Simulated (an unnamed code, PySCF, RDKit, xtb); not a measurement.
# Which structure has the formula CH4BeOS?, part 2 of 3

Given the formula CH4BeOS and nothing else, which arrangement of the atoms is the most stable in the gas at 298.15 K, and what are its properties?

xtb, the unnamed code and PySCF; isolated molecules.

### Step 5. Third filter: density-functional geometries

3 candidates are relaxed at PBE0-D3(BJ)/def2-SVP (chosen among the lowest in one piece). The first, c179a:

File input.yaml:

```yaml
crystal:
  periodic: [false, false, false]
  atoms:
    - {symbol: C, position_ang: [-1.543386, -0.264547, -0.922374]}
    - {symbol: Be, position_ang: [0.151314, -0.154293, 1.521881]}
    - {symbol: O, position_ang: [1.306024, 0.349145, 2.054901]}
    - {symbol: S, position_ang: [-1.497609, -0.855563, 0.812183]}
    - {symbol: H, position_ang: [-2.540287, -0.489684, -1.287598]}
    - {symbol: H, position_ang: [-0.805698, -0.799608, -1.510634]}
    - {symbol: H, position_ang: [-1.364616, 0.803543, -0.966813]}
    - {symbol: H, position_ang: [2.101267, 0.684661, 2.433362]}
basis:
  gaussian: {orbitals: def2-SVP}
hamiltonian: {xc: pbe0, dispersion: d3bj}
relax: {f_tol: 0.003}
scf: {lower_state_search: "off"}
```

The run is started by

```
$ dft run input.yaml --threads 1 --pin off --max-ram 2610MiB --events-out events.jsonl --progress --plain --runs-dir runs
```

Output:

```text
Warning: RAYON_NUM_THREADS=1 ignored (pool sized by the plan → 1); use --threads N
The last accepted step is kept in runs//last_step.txt (removed where the run ends without a failure and the disk answers)
Functional definition: PBE0
  name "PBE0"
  parameter a = 0.25
  parameter kappa = 0.804
  parameter beta = 0.06672455060314922
  exchange = (1 - a)*pbe_x(kappa = kappa, mu = beta*pi^2/3) + a*exact_x
  correlation = pbe_c(beta = beta)
these checks for a lower state are left out or cut short: stability, starts, cluster_reference, orbital_swaps, neighbouring_geometries, increment
823 factors; integrals over basis functions are off by at most 3.2e-4 eV
mean field evaluation 1: about -14367.1330 eV, gradient 6.0e1 eV
mean field evaluation 2: about -14354.1117 eV, gradient 1.0e2 eV
mean field evaluation 4: about -14374.0701 eV, gradient 4.6e0 eV
mean field evaluation 8: about -14374.1767 eV, gradient 6.2e-2 eV
mean field evaluation 16: about -14374.1767 eV, gradient 3.0e-6 eV
mean field -14374.17673747 eV, -528.2412519350 hartree, gradient 3.0e-6 eV, S^2 0.000000; 0 other end points of the search recorded, 0 dependent functions left out
the calculation of the forces begins
reference -14374.17676916 eV, -528.2412530997 hartree; 19, 19 occupied and 56, 56 virtual orbitals, 823 factors
relax step   1: F+E_penalty+E_count = -14374.29863263 eV  Δ(F+E_penalty+E_count) = +0.000e0 eV  max|allowed force component| = 1.117e0 eV/Å  Δτ_max = 0.0000 Å  (14 SCF iters, accepted)
these checks for a lower state are left out or cut short: stability, starts, cluster_reference, orbital_swaps, neighbouring_geometries, increment
823 factors; integrals over basis functions are off by at most 3.4e-4 eV
mean field -14374.20919517 eV, -528.2424447336 hartree, gradient 2.5e-6 eV, S^2 0.000000; 0 other end points of the search recorded, 0 dependent functions left out
the calculation of the forces begins
reference -14374.20922673 eV, -528.2424458934 hartree; 19, 19 occupied and 56, 56 virtual orbitals, 823 factors
relax step   2: F+E_penalty+E_count = -14374.33169128 eV  Δ(F+E_penalty+E_count) = -3.306e-2 eV  max|allowed force component| = 4.361e-1 eV/Å  Δτ_max = 0.0428 Å  (20 SCF iters, accepted)
these checks for a lower state are left out or cut short: stability, starts, cluster_reference, orbital_swaps, neighbouring_geometries, increment
823 factors; integrals over basis functions are off by at most 3.5e-4 eV
mean field -14374.21377461 eV, -528.2426130248 hartree, gradient 2.4e-6 eV, S^2 0.000000; 0 other end points of the search recorded, 0 dependent functions left out
the calculation of the forces begins
reference -14374.21380609 eV, -528.2426141816 hartree; 19, 19 occupied and 56, 56 virtual orbitals, 823 factors
relax step   3: F+E_penalty+E_count = -14374.33669391 eV  Δ(F+E_penalty+E_count) = -5.003e-3 eV  max|allowed force component| = 4.560e-2 eV/Å  Δτ_max = 0.0488 Å  (20 SCF iters, accepted)
[... from here on, the SCF cycles and remarks between the steps are left out ...]
relax step   4: F+E_penalty+E_count = -14374.33700677 eV  Δ(F+E_penalty+E_count) = -3.129e-4 eV  max|allowed force component| = 2.480e-2 eV/Å  Δτ_max = 0.0145 Å  (21 SCF iters, accepted)
relax step   5: F+E_penalty+E_count = -14374.33733731 eV  Δ(F+E_penalty+E_count) = -3.305e-4 eV  max|allowed force component| = 1.521e-2 eV/Å  Δτ_max = 0.0321 Å  (20 SCF iters, accepted)
relax step   6: F+E_penalty+E_count = -14374.33751057 eV  Δ(F+E_penalty+E_count) = -1.733e-4 eV  max|allowed force component| = 2.657e-2 eV/Å  Δτ_max = 0.0399 Å  (20 SCF iters, accepted)
relax step   7: F+E_penalty+E_count = -14374.33756632 eV  Δ(F+E_penalty+E_count) = -5.575e-5 eV  max|allowed force component| = 1.375e-2 eV/Å  Δτ_max = 0.0117 Å  (13 SCF iters, accepted)
relax step   8: F+E_penalty+E_count = -14374.33760091 eV  Δ(F+E_penalty+E_count) = -3.459e-5 eV  max|allowed force component| = 3.651e-3 eV/Å  Δτ_max = 0.0126 Å  (13 SCF iters, accepted)
relax step   9: F+E_penalty+E_count = -14374.33760372 eV  Δ(F+E_penalty+E_count) = -2.815e-6 eV  max|allowed force component| = 3.517e-3 eV/Å  Δτ_max = 0.0044 Å  (13 SCF iters, accepted)
relax step  10: F+E_penalty+E_count = -14374.33760641 eV  Δ(F+E_penalty+E_count) = -2.692e-6 eV  max|allowed force component| = 3.612e-3 eV/Å  Δτ_max = 0.0022 Å  (12 SCF iters, accepted)
relax step  11: F+E_penalty+E_count = -14374.33761337 eV  Δ(F+E_penalty+E_count) = -6.952e-6 eV  max|allowed force component| = 3.908e-3 eV/Å  Δτ_max = 0.0034 Å  (13 SCF iters, accepted)
relax step  12: F+E_penalty+E_count = -14374.33762861 eV  Δ(F+E_penalty+E_count) = -1.524e-5 eV  max|allowed force component| = 1.180e-2 eV/Å  Δτ_max = 0.0063 Å  (13 SCF iters, accepted)
relax step  13: F+E_penalty+E_count = -14374.33765532 eV  Δ(F+E_penalty+E_count) = -2.671e-5 eV  max|allowed force component| = 1.897e-2 eV/Å  Δτ_max = 0.0098 Å  (21 SCF iters, accepted)
relax step  14: F+E_penalty+E_count = -14374.33769027 eV  Δ(F+E_penalty+E_count) = -3.495e-5 eV  max|allowed force component| = 4.689e-2 eV/Å  Δτ_max = 0.0101 Å  (21 SCF iters, accepted)
relax step  15: F+E_penalty+E_count = -14374.33748635 eV  Δ(F+E_penalty+E_count) = +2.039e-4 eV  max|allowed force component| = 2.310e-1 eV/Å  Δτ_max = 0.0130 Å  (20 SCF iters, rejected (line search))
relax step  16: F+E_penalty+E_count = -14374.33780366 eV  Δ(F+E_penalty+E_count) = -1.134e-4 eV  max|allowed force component| = 2.326e-2 eV/Å  Δτ_max = 0.0063 Å  (14 SCF iters, accepted)
relax step  17: F+E_penalty+E_count = -14374.33853399 eV  Δ(F+E_penalty+E_count) = -7.303e-4 eV  max|allowed force component| = 4.866e-2 eV/Å  Δτ_max = 0.0394 Å  (19 SCF iters, accepted)
relax step  18: F+E_penalty+E_count = -14374.33946020 eV  Δ(F+E_penalty+E_count) = -9.262e-4 eV  max|allowed force component| = 3.327e-1 eV/Å  Δτ_max = 0.0332 Å  (20 SCF iters, accepted)
relax step  19: F+E_penalty+E_count = -14374.32261823 eV  Δ(F+E_penalty+E_count) = +1.684e-2 eV  max|allowed force component| = 1.230e0 eV/Å  Δτ_max = 0.0856 Å  (20 SCF iters, rejected (line search))
relax step  20: F+E_penalty+E_count = -14374.34288506 eV  Δ(F+E_penalty+E_count) = -3.425e-3 eV  max|allowed force component| = 6.439e-2 eV/Å  Δτ_max = 0.0419 Å  (19 SCF iters, accepted)
relax step  21: F+E_penalty+E_count = -14374.34534999 eV  Δ(F+E_penalty+E_count) = -2.465e-3 eV  max|allowed force component| = 1.131e-1 eV/Å  Δτ_max = 0.0321 Å  (20 SCF iters, accepted)
relax step  22: F+E_penalty+E_count = -14374.34695488 eV  Δ(F+E_penalty+E_count) = -1.605e-3 eV  max|allowed force component| = 1.105e-1 eV/Å  Δτ_max = 0.0291 Å  (20 SCF iters, accepted)
relax step  23: F+E_penalty+E_count = -14374.33842918 eV  Δ(F+E_penalty+E_count) = +8.526e-3 eV  max|allowed force component| = 1.175e0 eV/Å  Δτ_max = 0.0908 Å  (20 SCF iters, rejected (line search))
relax step  24: F+E_penalty+E_count = -14374.35017954 eV  Δ(F+E_penalty+E_count) = -3.225e-3 eV  max|allowed force component| = 9.380e-2 eV/Å  Δτ_max = 0.0454 Å  (19 SCF iters, accepted)
relax step  25: F+E_penalty+E_count = -14374.35240887 eV  Δ(F+E_penalty+E_count) = -2.229e-3 eV  max|allowed force component| = 1.991e-1 eV/Å  Δτ_max = 0.0711 Å  (19 SCF iters, accepted)
relax step  26: F+E_penalty+E_count = -14374.34631721 eV  Δ(F+E_penalty+E_count) = +6.092e-3 eV  max|allowed force component| = 8.235e-1 eV/Å  Δτ_max = 0.0919 Å  (20 SCF iters, rejected (line search))
relax step  27: F+E_penalty+E_count = -14374.35381849 eV  Δ(F+E_penalty+E_count) = -1.410e-3 eV  max|allowed force component| = 1.215e-2 eV/Å  Δτ_max = 0.0459 Å  (20 SCF iters, accepted)
relax step  28: F+E_penalty+E_count = -14374.35393289 eV  Δ(F+E_penalty+E_count) = -1.144e-4 eV  max|allowed force component| = 7.027e-3 eV/Å  Δτ_max = 0.0131 Å  (20 SCF iters, accepted)
relax step  29: F+E_penalty+E_count = -14374.35398408 eV  Δ(F+E_penalty+E_count) = -5.119e-5 eV  max|allowed force component| = 1.364e-2 eV/Å  Δτ_max = 0.0127 Å  (21 SCF iters, accepted)
relax step  30: F+E_penalty+E_count = -14374.35400193 eV  Δ(F+E_penalty+E_count) = -1.785e-5 eV  max|allowed force component| = 9.520e-3 eV/Å  Δτ_max = 0.0043 Å  (13 SCF iters, accepted)
relax step  31: F+E_penalty+E_count = -14374.35403282 eV  Δ(F+E_penalty+E_count) = -3.089e-5 eV  max|allowed force component| = 2.634e-3 eV/Å  Δτ_max = 0.0080 Å  (13 SCF iters, accepted)
relax step  32: F+E_penalty+E_count = -14374.35405448 eV  Δ(F+E_penalty+E_count) = -2.166e-5 eV  max|allowed force component| = 5.184e-3 eV/Å  Δτ_max = 0.0143 Å  (21 SCF iters, accepted)
relax step  33: F+E_penalty+E_count = -14374.35405889 eV  Δ(F+E_penalty+E_count) = -4.415e-6 eV  max|allowed force component| = 3.920e-3 eV/Å  Δτ_max = 0.0056 Å  (13 SCF iters, accepted)
these checks for a lower state are left out or cut short: stability, starts, cluster_reference, orbital_swaps, neighbouring_geometries, increment
823 factors; integrals over basis functions are off by at most 3.6e-4 eV
mean field -14374.23063988 eV, -528.2432328123 hartree, gradient 2.4e-6 eV, S^2 0.000000; 0 other end points of the search recorded, 0 dependent functions left out
the calculation of the forces begins
reference -14374.23067148 eV, -528.2432339734 hartree; 19, 19 occupied and 56, 56 virtual orbitals, 823 factors
relax step  34: F+E_penalty+E_count = -14374.35406020 eV  Δ(F+E_penalty+E_count) = -1.310e-6 eV  max|allowed force component| = 1.687e-3 eV/Å  Δτ_max = 0.0035 Å  (13 SCF iters, accepted)
Total energy: -14374.35409180 eV, -528.2477695864 hartree
Atom 0 at    -1.499552    -0.261085    -0.864497 Å, force     0.000478     0.000544    -0.000494 eV/Å
Atom 1 at     0.043524    -0.050074     1.550220 Å, force     0.000310     0.000282    -0.000874 eV/Å
Atom 2 at     1.215778     0.545674     2.065265 Å, force     0.000634    -0.000058     0.000401 eV/Å
Atom 3 at    -1.551336    -0.834330     0.875499 Å, force    -0.001024    -0.000592    -0.000660 eV/Å
Atom 4 at    -2.408626    -0.640668    -1.350071 Å, force     0.000991     0.000293     0.001687 eV/Å
Atom 5 at    -0.628620    -0.663741    -1.399184 Å, force    -0.000797     0.000785     0.000500 eV/Å
Atom 6 at    -1.503485     0.835086    -0.933781 Å, force     0.000213    -0.001289    -0.000455 eV/Å
Atom 7 at     2.139326     0.342793     2.191456 Å, force    -0.000804     0.000034    -0.000106 eV/Å
Dipole moment:     0.389624     0.034272    -0.237130 e Å
Checks for a lower state left out: stability, starts, cluster_reference, orbital_swaps, neighbouring_geometries, increment
```

Wall time 73 s (1 thread of Arm Neoverse V1, shared host).

Energy change by step (eV): 0.0000, -0.0331, -0.0381, -0.0384, -0.0387, -0.0389, -0.0389, -0.0390, -0.0390, -0.0390, -0.0390, -0.0390, -0.0390, -0.0391, -0.0389, -0.0392, -0.0399, -0.0408, -0.0240, -0.0443, -0.0467, -0.0483, -0.0398, -0.0515, -0.0538, -0.0477, -0.0552, -0.0553, -0.0554, -0.0554.

After the run. Bond lengths: Be2–O3 1.412 Å, C1–S4 1.833 Å, Be2–S4 1.901 Å, C1–H5 1.098 Å, C1–H6 1.098 Å, C1–H7 1.098 Å, O3–H8 0.954 Å. Angles: O3–Be2–S4 179.1°, C1–S4–Be2 100.6°, Be2–O3–H8 139.7°, S4–C1–H5 106.8°, S4–C1–H6 111.7°, S4–C1–H7 111.8°, H5–C1–H6 108.3°, H5–C1–H7 108.3°, H6–C1–H7 109.8°.

### Step 6. The relaxed candidates

| label | spin | r2SCAN-D4/def2-SVP (kcal/mol) | PBE0-D3(BJ)/def2-SVP, relaxed (kcal/mol) | time | note |
| --- | --- | --- | --- | --- | --- |
| c179a | singlet | 0.0 | 0.0 | 73 s |  |
| c784a | singlet | 26.7 | 22.1 | 38 s | rearranged to [OH][Be][CH2]S |
| c662a | singlet | 40.1 | 39.1 | 32 s |  |

c179a: Bond lengths: Be2–O3 1.412 Å, C1–S4 1.833 Å, Be2–S4 1.901 Å, C1–H5 1.098 Å, C1–H6 1.098 Å, C1–H7 1.098 Å, O3–H8 0.954 Å. Angles: O3–Be2–S4 179.1°, C1–S4–Be2 100.6°, Be2–O3–H8 139.7°, S4–C1–H5 106.8°, S4–C1–H6 111.7°, S4–C1–H7 111.8°, H5–C1–H6 108.3°, H5–C1–H7 108.3°, H6–C1–H7 109.8°.

c784a: Bond lengths: C1–Be2 1.676 Å, Be2–O3 1.409 Å, C1–S4 1.842 Å, O3–H5 0.953 Å, C1–H6 1.101 Å, C1–H7 1.104 Å, S4–H8 1.351 Å. Angles: C1–Be2–O3 179.2°, Be2–C1–S4 103.8°, Be2–C1–H6 120.4°, Be2–C1–H7 110.5°, S4–C1–H6 110.5°, S4–C1–H7 103.8°, Be2–O3–H5 143.9°, C1–S4–H8 97.6°, H6–C1–H7 106.6°.

c662a: Bond lengths: C1–O3 1.367 Å, Be2–O3 1.422 Å, C1–S4 1.827 Å, Be2–H5 1.332 Å, C1–H6 1.104 Å, C1–H7 1.102 Å, S4–H8 1.351 Å. Angles: C1–O3–Be2 146.8°, O3–C1–S4 114.3°, O3–C1–H6 111.3°, O3–C1–H7 110.6°, S4–C1–H6 104.0°, S4–C1–H7 108.5°, O3–Be2–H5 176.8°, C1–S4–H8 96.2°, H6–C1–H7 107.7°.

### Step 7. Vibrations and thermal terms

The lowest few in one piece go on as finalists. Harmonic vibrations at PBE0-D3(BJ)/def2-SVP test each finalist and give the zero-point energy and the thermal terms. The first, c179a:

File input.yaml:

```yaml
crystal:
  periodic: [false, false, false]
  atoms:
    - {symbol: C, position_ang: [-1.499552, -0.261085, -0.864497]}
    - {symbol: Be, position_ang: [0.043524, -0.050074, 1.550220]}
    - {symbol: O, position_ang: [1.215778, 0.545674, 2.065265]}
    - {symbol: S, position_ang: [-1.551336, -0.834330, 0.875499]}
    - {symbol: H, position_ang: [-2.408626, -0.640668, -1.350071]}
    - {symbol: H, position_ang: [-0.628620, -0.663741, -1.399184]}
    - {symbol: H, position_ang: [-1.503485, 0.835086, -0.933781]}
    - {symbol: H, position_ang: [2.139326, 0.342793, 2.191456]}
basis:
  gaussian:
    orbitals: def2-SVP
magnetization:
  spin_polarized: false
hamiltonian:
  xc: pbe0
  dispersion: d3bj
scf:
  lower_state_search: "off"
phonons: {}
```

The run is started by

```
$ dft run input.yaml --threads 1 --pin off --max-ram 2610MiB --events-out events.jsonl --progress --plain --runs-dir runs
```

Output, cut to the lines that bear on the results:

```text
Warning: RAYON_NUM_THREADS=1 ignored (pool sized by the plan → 1); use --threads N
Functional definition: PBE0
  name "PBE0"
[...]
823 factors; integrals over basis functions are off by at most 3.5e-4 eV
[...]
mean field -14374.23063856 eV, -528.2432327638 hartree, gradient 3.7e-6 eV, S^2 0.000000; 0 other end points of the search recorded, 0 dependent functions left out
[...]
Atom 6 at    -1.503485     0.835086    -0.933781 Å, force     0.000203    -0.001282    -0.000465 eV/Å
Atom 7 at     2.139326     0.342793     2.191456 Å, force    -0.000802     0.000034    -0.000107 eV/Å
Dipole moment:     0.389623     0.034273    -0.237130 e Å
Vibrations: 76.07 114.82 237.56 247.55 375.28 380.90 495.31 723.02 957.09 973.79 1334.61 1427.33 1454.48 1458.54 3072.55 3185.14 3187.35 4065.87 cm⁻¹, zero-point energy 1.473382 eV
Checks for a lower state left out: stability, starts, cluster_reference, orbital_swaps, neighbouring_geometries, increment
```

Wall time 76 s (1 thread of Arm Neoverse V1, shared host).

### Step 8. Zero-point energy and free-energy terms

At 298.15 K and 1 atm, ideal gas, rigid rotor and harmonic oscillator:

| label | SMILES | spin | point group | lowest mode (cm⁻¹) | zero-point (kcal/mol) | G − E (kcal/mol) |
| --- | --- | --- | --- | --- | --- | --- |
| c179a | C[S][Be][OH] | singlet | C1 | 76 | 34.0 | 14.8 |
| c784a | [OH][Be][CH2]S | singlet | C1 | 88 | 32.0 | 12.9 |
| c662a | [BeH][O]CS | singlet | C1 | 61 | 31.6 | 12.8 |

Chiral structures get −RT ln 2 for their mirror image.

### Step 9. The final energy

Each finalist gets a single point at CCSD(T)/def2-TZVP.

c179a, CCSD(T)/def2-TZVP:

Changes to input.yaml since step 7:

```diff
@@ -12,11 +12,3 @@
 basis:
-  gaussian:
-    orbitals: def2-SVP
-magnetization:
-  spin_polarized: false
-hamiltonian:
-  xc: pbe0
-  dispersion: d3bj
-scf:
-  lower_state_search: "off"
-phonons: {}
+  gaussian: {orbitals: def2-TZVP}
+correlation: {method: ccsd_t, frozen_orbitals: {C: 1, O: 1, H: 0, S: 5, Be: 0}}
```

The run is started by

```
$ dft run input.yaml --threads 1 --pin off --max-ram 2610MiB --events-out events.jsonl --progress --plain --runs-dir runs
```

Output, cut to the lines that bear on the results:

```text
Warning: RAYON_NUM_THREADS=1 ignored (pool sized by the plan → 1); use --threads N
Functional definition: HF
  name "HF"
[...]
971 factors; integrals over basis functions are off by at most 1.4e-3 eV
[...]
mean field -14351.00009042 eV, -527.3895258657 hartree, gradient 4.5e-6 eV, S^2 0.000000; 0 other end points of the search recorded, 0 dependent functions left out
7 core orbitals not correlated: weight in the atoms' cores, before any rotation towards them, 1.000 or more for the frozen orbitals, at most 0.000 for the correlated occupied ones
reference -14351.00009042 eV, -527.3895258657 hartree; 12, 12 occupied and 123, 123 virtual orbitals, 971 factors
second order -17.64866622 eV of doubles, -0.00000000 eV of singles
cycle   1  -18.17928223 eV  change   -5.3e-1 eV  update   8.6e-2
[...]
cycle   9  -18.66518921 eV  change   -4.7e-6 eV  update   1.6e-5
perturbative correction -0.69109484 eV, -0.0253972668 hartree
Total energy: -14370.35637446 eV, -528.1008561842 hartree
```

It took 36 s on 1 thread of Arm Neoverse V1, shared host; peak memory 0.89 GiB.

### Step 10. c784a at CCSD(T)/def2-TZVP

File input.yaml:

```yaml
crystal:
  periodic: [false, false, false]
  atoms:
    - {symbol: C, position_ang: [-0.201793, -0.098564, 0.479308]}
    - {symbol: Be, position_ang: [-1.054938, -1.501215, 0.144312]}
    - {symbol: O, position_ang: [-1.784293, -2.676924, -0.122719]}
    - {symbol: S, position_ang: [-1.498860, 1.209694, 0.506021]}
    - {symbol: H, position_ang: [-2.605622, -3.010612, -0.471256]}
    - {symbol: H, position_ang: [0.431237, -0.031936, 1.377583]}
    - {symbol: H, position_ang: [0.436037, 0.179568, -0.377190]}
    - {symbol: H, position_ang: [-2.214590, 0.730585, 1.547491]}
basis:
  gaussian:
    orbitals: def2-TZVP
correlation:
  method: ccsd_t
  frozen_orbitals: {C: 1, O: 1, H: 0, S: 5, Be: 0}
```

The run is started by

```
$ dft run input.yaml --threads 1 --pin off --max-ram 2610MiB --events-out events.jsonl --progress --plain --runs-dir runs
```

Output, cut to the lines that bear on the results:

```text
Warning: RAYON_NUM_THREADS=1 ignored (pool sized by the plan → 1); use --threads N
Functional definition: HF
  name "HF"
[...]
976 factors; integrals over basis functions are off by at most 1.1e-3 eV
[...]
mean field -14349.89334618 eV, -527.3488537651 hartree, gradient 1.7e-6 eV, S^2 0.000000; 0 other end points of the search recorded, 0 dependent functions left out
7 core orbitals not correlated: weight in the atoms' cores, before any rotation towards them, 1.000 or more for the frozen orbitals, at most 0.000 for the correlated occupied ones
reference -14349.89334618 eV, -527.3488537651 hartree; 12, 12 occupied and 123, 123 virtual orbitals, 976 factors
second order -17.70023448 eV of doubles, -0.00000000 eV of singles
cycle   1  -18.24949623 eV  change   -5.5e-1 eV  update   8.8e-2
[...]
cycle   9  -18.74736055 eV  change   -7.0e-6 eV  update   2.0e-5
perturbative correction -0.69428984 eV, -0.0255146809 hartree
Total energy: -14369.33499656 eV, -528.0633212387 hartree
```

Wall time 33 s (1 thread of Arm Neoverse V1, shared host); peak memory 0.9 GiB.

(Continued in part 3 of 3.)
